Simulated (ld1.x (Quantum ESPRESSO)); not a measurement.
**Europium: generating and testing a PAW potential**

Do these settings give a usable potential? It is generated, then checked for transferability, scattering, ghosts and hardness.

Program: ld1.x (Quantum ESPRESSO) 7.5. Reference atom: PBE, scalar-relativistic, spherical and spin-unpolarised. All values are calculated.

### Step 1. Settings

Typed settings, in words:

- element: europium (Eu, Z = 63)
- type: PAW
- frozen core: [Kr] 4d10
- valence charge: 17
- reference configuration: 4f7 5s2 5p6 5d0 6s0 6p0 (charge +2)
- partial waves: 5s (bound): rcut 1.75, rcutus 1.90 bohr; 6s (bound, empty): rcut 1.75, rcutus 1.90 bohr; 5p (bound): rcut 2.10, rcutus 2.40 bohr; 6p (bound, empty): rcut 2.10, rcutus 2.40 bohr; 5d (bound, empty): rcut 2.45, rcutus 3.15 bohr; 5d channel at 0.7 Ry: rcut 2.45, rcutus 3.15 bohr; 4f (bound): rcut 1.00, rcutus 1.30 bohr; 4f channel at 2.9 Ry: rcut 1.00, rcutus 1.30 bohr
- local potential: all-electron potential smoothed inside 2.45 bohr (lloc = -1)
- core correction: Bessel-smoothed model core, default radius (core density twice the valence density)
- augmentation charge: PSQ, inside the norm-conserving radii

The outer shells as boxes (Hund's rule for the drawing; the calculation is spin-unpolarised):

```
[Kr] core
4d [↑↓][↑↓][↑↓][↑↓][↑↓]
4f [↑ ][↑ ][↑ ][↑ ][↑ ][↑ ][↑ ]
5s [↑↓]
5p [↑↓][↑↓][↑↓]
5d [  ][  ][  ][  ][  ]
6s [  ]
6p [  ][  ][  ]
```

The nodes and maxima of the atom's own shells, from an earlier all-electron run, set the scale for the radii.

All-electron outer shells of the reference configuration (PBE, scalar-relativistic, ld1.x):

```tsv
shell	level (eV)	outermost node (bohr)	outermost maximum (bohr)
4p	-271.72	0.30	0.55
4d	-148.25	0.27	0.57
5s	-58.23	0.67	1.23
5p	-37.27	0.72	1.41
4f	-16.15	–	0.60
6s	-13.97	1.64	3.18
5d	-13.62	0.81	2.00
6p	-9.89	1.95	3.88
```

### Step 2. The generation run

Input file Eu.in:

```
 &input
   title='Eu', zed=63., rel=1, dft='PBE', iswitch=3,
   config='[Xe] 4f7 5d0 6s0 6p0',
   nld=4, rlderiv=3.40, eminld=-6.0, emaxld=5.0, deld=0.02
 /
 &inputp
   pseudotype=3, lpaw=.true., tm=.true., lloc=-1, rcloc=2.45,
   nlcc=.true., new_core_ps=.true.,
   which_augfun='PSQ', rmatch_augfun_nc=.true.,
   file_pseudopw='Eu.UPF', file_wfcaegen='ae.wfc', file_wfcncgen='nc.wfc', file_beta='beta', file_chi='chi', file_wfcusgen='us.wfc'
 /
8
5S  1  0   2.00   0.00  1.75  1.90  0.0
6S  2  0   0.00   0.00  1.75  1.90  0.0
5P  2  1   6.00   0.00  2.10  2.40  0.0
6P  3  1   0.00   0.00  2.10  2.40  0.0
5D  3  2   0.00   0.00  2.45  3.15  0.0
5D  3  2   0.00   0.70  2.45  3.15  0.0
4F  4  3   7.00   0.00  1.00  1.30  0.0
4F  4  3   0.00   2.90  1.00  1.30  0.0
 &test
   configts(1)='4f7 5s2 5p6 5d0 6s0 6p0'
 /
```

Launch:

```sh
$ ld1.x < Eu.in > Eu.out
```

Output in Eu.out (without the banner and most projector matrices):

```text
     Program LD1 v.7.5
     --------------------------- All-electron run ----------------------------

     Eu
     scalar relativistic calculation

     atomic number is 63.00
     dft =PBE   lsd =0 sic =0 latt =0  beta=0.20 tr2=1.0E-14
     Exchange-correlation= PBE
                           (   1   4   3   4   0   0   0)
     mesh =1261 r(mesh) = 100.16965 a.u. xmin = -7.00 dx = 0.01250
     1 Ry =  13.60569312 eV, c = 137.03599908

     n l     nl                  e(Ry)          e(Ha)          e(eV)
     1 0     1S 1( 2.00)     -3556.2312     -1778.1156    -48384.9900
     2 0     2S 1( 2.00)      -584.8002      -292.4001     -7956.6123
     2 1     2P 1( 6.00)      -521.1085      -260.5543     -7090.0429
     3 0     3S 1( 2.00)      -129.4521       -64.7260     -1761.2855
     3 1     3P 1( 6.00)      -109.6341       -54.8171     -1491.6479
     4 0     4S 1( 2.00)       -26.4882       -13.2441      -360.3907
     4 1     4P 1( 6.00)       -19.9714        -9.9857      -271.7244
     3 2     3D 1(10.00)       -83.1548       -41.5774     -1131.3786
     5 0     5S 1( 2.00)        -4.2801        -2.1401       -58.2337
     5 1     5P 1( 6.00)        -2.7391        -1.3695       -37.2667
     4 2     4D 1(10.00)       -10.8960        -5.4480      -148.2482
     4 3     4F 1( 7.00)        -1.1869        -0.5935       -16.1487
     5 2     5D 1( 0.00)        -1.0012        -0.5006       -13.6214
     6 0     6S 1( 0.00)        -1.0265        -0.5132       -13.9657
     6 1     6P 1( 0.00)        -0.7271        -0.3636        -9.8930

     final scf error:  2.2E-15 reached in  30 iterations

     Etot =  -21686.866256 Ry,  -10843.433128 Ha, -295064.847080 eV

     Ekin =   23235.832251 Ry,   11617.916125 Ha,  316139.603060 eV
     Encl =  -52802.471016 Ry,  -26401.235508 Ha, -718414.216775 eV
     Eh   =    8363.211881 Ry,    4181.605940 Ha,  113787.294371 eV
     Exc  =    -483.439372 Ry,    -241.719686 Ha,   -6577.527737 eV

     normalization and overlap integrals

     s(1S/1S) =  1.000000  <r> =   0.0223  <r2> =    0.0007  r(max) =   0.0142
     s(2S/2S) =  1.000000  <r> =   0.0951  <r2> =    0.0107  r(max) =   0.0806
     s(2P/2P) =  1.000000  <r> =   0.0839  <r2> =    0.0086  r(max) =   0.0652
     s(3S/3S) =  1.000000  <r> =   0.2495  <r2> =    0.0711  r(max) =   0.2275
     s(3P/3P) =  1.000000  <r> =   0.2480  <r2> =    0.0713  r(max) =   0.2247
     s(4S/4S) =  1.000000  <r> =   0.5661  <r2> =    0.3616  r(max) =   0.5256
     s(4P/4P) =  1.000000  <r> =   0.5995  <r2> =    0.4087  r(max) =   0.5526
     s(3D/3D) =  1.000000  <r> =   0.2259  <r2> =    0.0600  r(max) =   0.1839
     s(5S/5S) =  1.000000  <r> =   1.3790  <r2> =    2.1392  r(max) =   1.2298
     s(5P/5P) =  1.000000  <r> =   1.6167  <r2> =    2.9656  r(max) =   1.4111
     s(4D/4D) =  1.000000  <r> =   0.6543  <r2> =    0.4970  r(max) =   0.5737
     s(4F/4F) =  1.000000  <r> =   0.9559  <r2> =    1.2388  r(max) =   0.5956
     s(5D/5D) =  1.000000  <r> =   2.5231  <r2> =    7.4329  r(max) =   2.0024
     s(6S/6S) =  1.000000  <r> =   3.5125  <r2> =   13.7671  r(max) =   3.1799
     s(6P/6P) =  1.000000  <r> =   4.2821  <r2> =   20.5142  r(max) =   3.8840

     ------------------------ End of All-electron run ------------------------

     --------------------- Generating PAW atomic setup --------------------

      Generating local potential from pseudized AE potential:
      Matching radius rcloc =   2.4500

      Local pseudo, rcloc= 2.477 Estimated cut-off energy=     3.80 Ry

      Computing core charge for nlcc:

       r > 0.87 : true rho core
      Core charge pseudized with two Bessel functions
      Integrated core pseudo-charge :  25.63
      Wfc-us  5S rcutus= 1.881  Estimated cut-off energy=    14.88 Ry
      Wfc-us  6S rcutus= 1.881  Estimated cut-off energy=    27.99 Ry
      Wfc-us  5P rcutus= 2.415  Estimated cut-off energy=    14.50 Ry
      Wfc-us  6P rcutus= 2.415  Estimated cut-off energy=    26.70 Ry
      Wfc-us  5D rcutus= 3.180  Estimated cut-off energy=    11.54 Ry
      Wfc-us  5D rcutus= 3.180  Estimated cut-off energy=     9.85 Ry
      Wfc-us  4F rcutus= 1.293  Estimated cut-off energy=    94.42 Ry
      Wfc-us  4F rcutus= 1.293  Estimated cut-off energy=   162.99 Ry

     Required augmentation: PSQ   radius:    3.150000

     Q pseudized with Bessel functions
     Expected ecutrho=     606.0499 due to l1=  2   l2=  3

     Estimated PAW energy = -640.723179 Ryd

     The PAW screened D coefficients
     4.31913     1.66550     0.00000     0.00000     0.00000     0.00000
     0.00000     0.00000
     1.66550     0.63635     0.00000     0.00000     0.00000     0.00000
     0.00000     0.00000
     0.00000     0.00000    -0.16133     0.44338     0.00000     0.00000
     0.00000     0.00000
     0.00000     0.00000     0.44338     0.17142     0.00000     0.00000
     0.00000     0.00000
     0.00000     0.00000     0.00000     0.00000    -0.23792    -0.16215
     0.00000     0.00000
     0.00000     0.00000     0.00000     0.00000    -0.16215     0.11664
     0.00000     0.00000
     0.00000     0.00000     0.00000     0.00000     0.00000     0.00000
    -5.46317    -5.76260
     0.00000     0.00000     0.00000     0.00000     0.00000     0.00000
    -5.76260   -18.99944

     The PAW descreened D coefficients (US)
    -1.52416    -0.72519     0.00000     0.00000     0.00000     0.00000
     0.00000     0.00000
    -0.72519    -0.28939     0.00000     0.00000     0.00000     0.00000
     0.00000     0.00000
     0.00000     0.00000    -0.09514    -0.59890     0.00000     0.00000
     0.00000     0.00000
     0.00000     0.00000    -0.59890    -1.14629     0.00000     0.00000
     0.00000     0.00000
     0.00000     0.00000     0.00000     0.00000     0.21918     0.70994
     0.00000     0.00000
     0.00000     0.00000     0.00000     0.00000     0.70994     2.06820
     0.00000     0.00000
     0.00000     0.00000     0.00000     0.00000     0.00000     0.00000
    -1.88336    -4.80266
     0.00000     0.00000     0.00000     0.00000     0.00000     0.00000
    -4.80266   -20.52253

     ------------------- End of pseudopotential generation -------------------

     [... the all-electron block is printed once more ...]


     Computing logarithmic derivative in   3.40633
     Computing logarithmic derivative in   3.40633
     Computing the partial wave expansion
     R is outside the sphere for l=    0 j= 0.00
     R is outside the sphere for l=    0 j= 0.00
     R is outside the sphere for l=    1 j= 0.00
     R is outside the sphere for l=    1 j= 0.00
     R is outside the sphere for l=    2 j= 0.00
     R is outside the sphere for l=    2 j= 0.00
     R is outside the sphere for l=    3 j= 0.00
     R is outside the sphere for l=    3 j= 0.00

     ---------------------- Testing the pseudopotential ----------------------

     Eu
     scalar relativistic calculation

     atomic number is 63.00   valence charge is 17.00
     dft = SLA  PW   PBX  PBC   lsd =0 sic =0 latt =0  beta=0.20 tr2=1.0E-14
     mesh =1261 r(mesh) = 100.16965 xmin = -7.00 dx = 0.01250

     n l     nl             e AE (Ry)        e PS (Ry)    De AE-PS (Ry)
     4 3     4F   1( 7.00)       -1.18690       -1.18691        0.00000
     1 0     5S   1( 2.00)       -4.28010       -4.28010        0.00000
     2 1     5P   1( 6.00)       -2.73905       -2.73905        0.00000
     3 2     5D   1( 0.00)       -1.00115       -1.00115        0.00000
     2 0     6S   1( 0.00)       -1.02646       -1.02646        0.00000
     3 1     6P   1( 0.00)       -0.72712       -0.72712        0.00000

     eps = 5.2E-15  iter =  4

     Etot =  -21686.866256 Ry,  -10843.433128 Ha, -295064.847080 eV
     Etotps =  -640.723179 Ry,    -320.361589 Ha,   -8717.482949 eV

     Ekin =     368.614238 Ry,     184.307119 Ha,    5015.252202 eV
     Encl =    -687.396682 Ry,    -343.698341 Ha,   -9352.508304 eV
     Ehrt =     161.498634 Ry,      80.749317 Ha,    2197.300848 eV
     Ecxc =    -483.439369 Ry,    -241.719684 Ha,   -6577.527694 eV
     (Ecc =     -90.881197 Ry,     -45.440599 Ha,   -1236.501680 eV)

     ---------------------- End of pseudopotential test ----------------------
```

Run time: 1.8 s. Hardware: 1 thread, shared host. (Generation and the later configuration tests together.)

All-electron and pseudo partial waves u(r) = r·R(r), from the program's wave files:

| r (bohr) | 6p AE | 6p PS | 6s AE | 6s PS |
| --- | --- | --- | --- | --- |
| 0.158 | -0.1053 | -0.0303 | -0.1192 | -0.1549 |
| 0.315 | 0.0501 | -0.1132 | 0.0698 | -0.2914 |
| 0.473 | 0.1680 | -0.2299 | 0.1930 | -0.3963 |
| 0.630 | 0.0735 | -0.3519 | 0.0320 | -0.4588 |
| 0.788 | -0.0842 | -0.4534 | -0.1724 | -0.4757 |
| 0.945 | -0.2093 | -0.5118 | -0.2952 | -0.4487 |
| 1.102 | -0.2761 | -0.5174 | -0.3212 | -0.3843 |
| 1.260 | -0.2879 | -0.4714 | -0.2717 | -0.2906 |
| 1.418 | -0.2567 | -0.3849 | -0.1746 | -0.1773 |
| 1.575 | -0.1966 | -0.2756 | -0.0550 | -0.0543 |
| 1.732 | -0.1191 | -0.1595 | 0.0707 | 0.0710 |
| 1.890 | -0.0324 | -0.0478 | 0.1919 | 0.1919 |
| 2.047 | 0.0558 | 0.0522 | 0.3004 | 0.3004 |
| 2.205 | 0.1420 | 0.1418 | 0.3940 | 0.3940 |
| 2.362 | 0.2221 | 0.2221 | 0.4704 | 0.4704 |
| 2.520 | 0.2952 | 0.2952 | 0.5307 | 0.5307 |
| 2.678 | 0.3599 | 0.3599 | 0.5755 | 0.5755 |
| 2.835 | 0.4152 | 0.4152 | 0.6059 | 0.6059 |
| 2.992 | 0.4614 | 0.4614 | 0.6238 | 0.6238 |
| 3.150 | 0.4989 | 0.4989 | 0.6309 | 0.6309 |
| 3.308 | 0.5278 | 0.5278 | 0.6285 | 0.6285 |
| 3.465 | 0.5484 | 0.5484 | 0.6183 | 0.6183 |
| 3.622 | 0.5615 | 0.5615 | 0.6016 | 0.6016 |
| 3.780 | 0.5680 | 0.5680 | 0.5799 | 0.5799 |
| 3.938 | 0.5685 | 0.5685 | 0.5542 | 0.5542 |
| 4.095 | 0.5637 | 0.5637 | 0.5260 | 0.5260 |

### Step 3. Testing the new file in other configurations

Input file Eu.test.in:

```
 &input
   title='Eu', zed=63., rel=1, dft='PBE', iswitch=2,
   config='[Xe] 4f7 5d0 6s0 6p0'
 /
 &test
   file_pseudo='Eu.UPF', nconf=8,
   configts(1)='4f7 5s2 5p6 5d0 6s0 6p0',
   configts(2)='4f7 5s2 5p6 5d0 6s2 6p0',
   configts(3)='4f7 5s2 5p6 5d0 6s1 6p0',
   configts(4)='4f6 5s2 5p6 5d0 6s0 6p0',
   configts(5)='4f8 5s2 5p6 5d0 6s0 6p0',
   configts(6)='4f7 5s1 5p6 5d0 6s2 6p0',
   configts(7)='4f7 5s2 5p5 5d0 6s2 6p0',
   configts(8)='4f7 5s2 5p6 5d1 6s0 6p0'
 /
```

Launch:

```sh
$ ld1.x < Eu.test.in > Eu.test.out
```

Eu.test.out, the pseudopotential blocks, each with the warnings that came before it:

```text
     ---------------------- Testing the pseudopotential ----------------------

     Eu
     scalar relativistic calculation

     atomic number is 63.00   valence charge is 17.00
     dft =SLA  PW   PBX  PBC   lsd =0 sic =0 latt =0  beta=0.20 tr2=1.0E-14
     mesh =1261 r(mesh) = 100.16965 xmin = -7.00 dx = 0.01250

     n l     nl             e AE (Ry)        e PS (Ry)    De AE-PS (Ry)
     4 3     4F   1( 7.00)       -1.18690       -1.18691        0.00000
     1 0     5S   1( 2.00)       -4.28010       -4.28010        0.00000
     2 1     5P   1( 6.00)       -2.73905       -2.73905        0.00000
     3 2     5D   1( 0.00)       -1.00115       -1.00115        0.00000
     2 0     6S   1( 0.00)       -1.02646       -1.02646        0.00000
     3 1     6P   1( 0.00)       -0.72712       -0.72712        0.00000

     eps = 5.2E-15  iter =  4

     Etot =  -21686.866256 Ry,  -10843.433128 Ha, -295064.847080 eV
     Etotps =  -640.723179 Ry,    -320.361589 Ha,   -8717.482949 eV

     Ekin =     368.614238 Ry,     184.307119 Ha,    5015.252202 eV
     Encl =    -687.396682 Ry,    -343.698341 Ha,   -9352.508304 eV
     Ehrt =     161.498634 Ry,      80.749317 Ha,    2197.300848 eV
     Ecxc =    -483.439369 Ry,    -241.719684 Ha,   -6577.527694 eV
     (Ecc =     -90.881197 Ry,     -45.440599 Ha,   -1236.501680 eV)

     ---------------------- End of pseudopotential test ----------------------

     ---------------------- Testing the pseudopotential ----------------------

     Eu
     [...]
     n l     nl             e AE (Ry)        e PS (Ry)    De AE-PS (Ry)
     4 3     4F   1( 7.00)       -0.19965       -0.20040        0.00075
     1 0     5S   1( 2.00)       -3.28277       -3.28245       -0.00032
     2 1     5P   1( 6.00)       -1.74730       -1.74698       -0.00031
     3 2     5D   1( 0.00)       -0.11443       -0.11435       -0.00007
     2 0     6S   1( 2.00)       -0.26626       -0.26628        0.00002
     3 1     6P   1( 0.00)       -0.08792       -0.08689       -0.00102

     eps = 3.8E-15  iter = 18

     Etot =  -21688.134426 Ry,  -10844.067213 Ha, -295082.101416 eV
     Etotps =  -641.991793 Ry,    -320.995896 Ha,   -8734.743322 eV
     dEtot_ae =      -1.268170 Ry
     dEtot_ps =      -1.268614 Ry,   Delta E=       0.000444 Ry

     [...]
     ---------------------- End of pseudopotential test ----------------------

     ---------------------- Testing the pseudopotential ----------------------

     Eu
     [...]
     n l     nl             e AE (Ry)        e PS (Ry)    De AE-PS (Ry)
     4 3     4F   1( 7.00)       -0.65419       -0.65443        0.00024
     1 0     5S   1( 2.00)       -3.74202       -3.74170       -0.00032
     2 1     5P   1( 6.00)       -2.20537       -2.20508       -0.00029
     3 2     5D   1( 0.00)       -0.52385       -0.52365       -0.00020
     2 0     6S   1( 1.00)       -0.62670       -0.62667       -0.00003
     3 1     6P   1( 0.00)       -0.39243       -0.39144       -0.00100

     eps = 3.2E-15  iter = 12

     Etot =  -21687.692061 Ry,  -10843.846031 Ha, -295076.082731 eV
     Etotps =  -641.549251 Ry,    -320.774626 Ha,   -8728.722234 eV
     dEtot_ae =      -0.825805 Ry
     dEtot_ps =      -0.826072 Ry,   Delta E=       0.000267 Ry

     [...]
     ---------------------- End of pseudopotential test ----------------------

     Warning: n=4, l=3 expected 0 nodes, found 1
     ---------------------- Testing the pseudopotential ----------------------

     Eu
     [...]
     n l     nl             e AE (Ry)        e PS (Ry)    De AE-PS (Ry)
     4 3     4F   1( 6.00)       -2.43265       -2.46433        0.03168  !
     1 0     5S   1( 2.00)       -5.35666       -5.36950        0.01285  !
     2 1     5P   1( 6.00)       -3.74331       -3.75027        0.00696  !
     3 2     5D   1( 0.00)       -1.80639       -1.81352        0.00714  !
     2 0     6S   1( 0.00)       -1.63452       -1.63731        0.00279
     3 1     6P   1( 0.00)       -1.24859       -1.29740        0.04882  !

     eps = 9.1E-15  iter = 19

     Etot =  -21685.072764 Ry,  -10842.536382 Ha, -295040.445375 eV
     Etotps =  -638.918675 Ry,    -319.459337 Ha,   -8692.931417 eV
     dEtot_ae =       1.793492 Ry
     dEtot_ps =       1.804504 Ry,   Delta E=      -0.011012 Ry

     [...]
     ---------------------- End of pseudopotential test ----------------------
```

4 tests gave no usable energy difference (4f8 5s2 5p6 5d0 6s0 6p0; 4f7 5s1 5p6 5d0 6s2 6p0; 4f7 5s2 5p5 5d0 6s2 6p0; 4f7 5s2 5p6 5d1 6s0 6p0); the test run stopped with "negative rho".

Energies count from the reference configuration 4f7 5s2 5p6 5d0 6s0 6p0; the error is all-electron less pseudo. A star marks tests that logged a warning.

```csv
valence configuration,charge,ΔE all-electron (eV),error AE − PS (meV)
4f7 5s2 5p6 5d0 6s2 6p0,0,-17.254,+6.0
4f7 5s2 5p6 5d0 6s1 6p0,+1,-11.236,+3.6
4f6 5s2 5p6 5d0 6s0 6p0 *,+3,24.402,-150
```

### Step 4. Does it scatter like the atom?

Taken from the files of the generation run. The phase is arctan(r·u′/u) with u = r·R, unwrapped, with energies in Ry. A pole is an energy at which the radial function vanishes at the test radius. The pseudo phase is shifted by a multiple of π to meet the all-electron one at the reference energy. Levels narrower than the energy grid can be missing from the poles. Left out: p, where the overlap operator is not positive , so their phases aren't trusted. The last column is the largest difference on the grid between −1 and +1 Ry.

```tsv
channel	radius (bohr)	reference (Ry)	poles AE	poles PS	window around the reference with phases within 0.05 rad (Ry)	largest difference near zero (rad)
s	3.41	-1.03	-4.26, 0.42	-4.26, 0.40, 4.37	below 1.9	0.004
d	3.41	-1.00	-0.61, 3.27	-0.62, 2.62	below 2.3	0.002
f	3.41	-1.19	-1.17, 1.64	-1.17, 1.64	the whole range	0.010
```

Phases (rad) along the scan:

| E (Ry) | f AE | f PS | d AE | d PS |
| --- | --- | --- | --- | --- |
| -6.00 | 1.447 | 1.447 | 1.440 | 1.439 |
| -5.48 | 1.441 | 1.441 | 1.433 | 1.432 |
| -4.96 | 1.434 | 1.434 | 1.424 | 1.423 |
| -4.44 | 1.426 | 1.426 | 1.413 | 1.412 |
| -3.92 | 1.415 | 1.415 | 1.399 | 1.398 |
| -3.40 | 1.403 | 1.403 | 1.381 | 1.379 |
| -2.88 | 1.386 | 1.386 | 1.354 | 1.353 |
| -2.36 | 1.364 | 1.364 | 1.312 | 1.309 |
| -1.84 | 1.329 | 1.329 | 1.221 | 1.218 |
| -1.32 | 1.229 | 1.229 | 0.785 | 0.780 |
| -0.80 | -1.907 | -1.907 | -1.429 | -1.430 |
| -0.28 | -2.133 | -2.132 | -1.705 | -1.707 |
| 0.24 | -3.182 | -3.172 | -1.881 | -1.882 |
| 0.76 | -4.379 | -4.376 | -2.326 | -2.326 |
| 1.28 | -4.630 | -4.629 | -3.923 | -3.961 |
| 1.80 | -4.743 | -4.742 | -4.452 | -4.491 |
| 2.32 | -4.837 | -4.837 | -4.598 | -4.650 |
| 2.84 | -4.985 | -4.985 | -4.670 | -4.758 |
| 3.36 | -5.580 | -5.577 | -4.720 | -4.923 |
| 3.88 | -7.344 | -7.338 | -4.763 | -6.061 |
| 4.40 | -7.662 | -7.659 | -4.810 | -7.538 |
| 4.92 | -7.762 | -7.759 | -4.878 | -7.704 |

### Step 5. Cutoff and ghost test in a Bessel basis

A separate test, outside the generator: the pseudo-atom's Hamiltonian at the reference potential is diagonalised in spherical Bessel functions j_l(qr) that vanish at 20 bohr, with q² up to the cutoff.

No cutoffs are read. The overlap operator is not positive in p (lowest eigenvalue -21.056), so the test is not defined there. The ghost test is not conclusive.

### Step 6. Results

```
                                                quantity                                                                                  value
                                                 cutoffs                                                                         not determined
                                            bound ghosts                                                                         not determined
                            largest test error (AE − PS)  -150 meV, for 4f6 5s2 5p6 5d0 6s0 6p0 (this test logged a warning) (4 tests unsolved)
largest phase difference near zero energy, channels read                                                                              0.010 rad
         lowest eigenvalue of the overlap (Bessel basis)                                                                            -21.056 (p)
               density cutoff estimated by the generator                                                                                 606 Ry
```

The overlap operator is not positive definite in p, so a plane-wave run would break down once the basis is large enough. The worst unpolarised test, 4f6 5s2 5p6 5d0 6s0 6p0, is off by 150 meV on 24.4 eV; by total energies transferability rates as poor. The test run broke off, so later configurations gave nothing; the verdict rests on few tests. No cutoffs are read. Ghosts could not be judged. Near zero energy the phases of the channels with partial waves that could be evaluated agree within 0.010 rad.
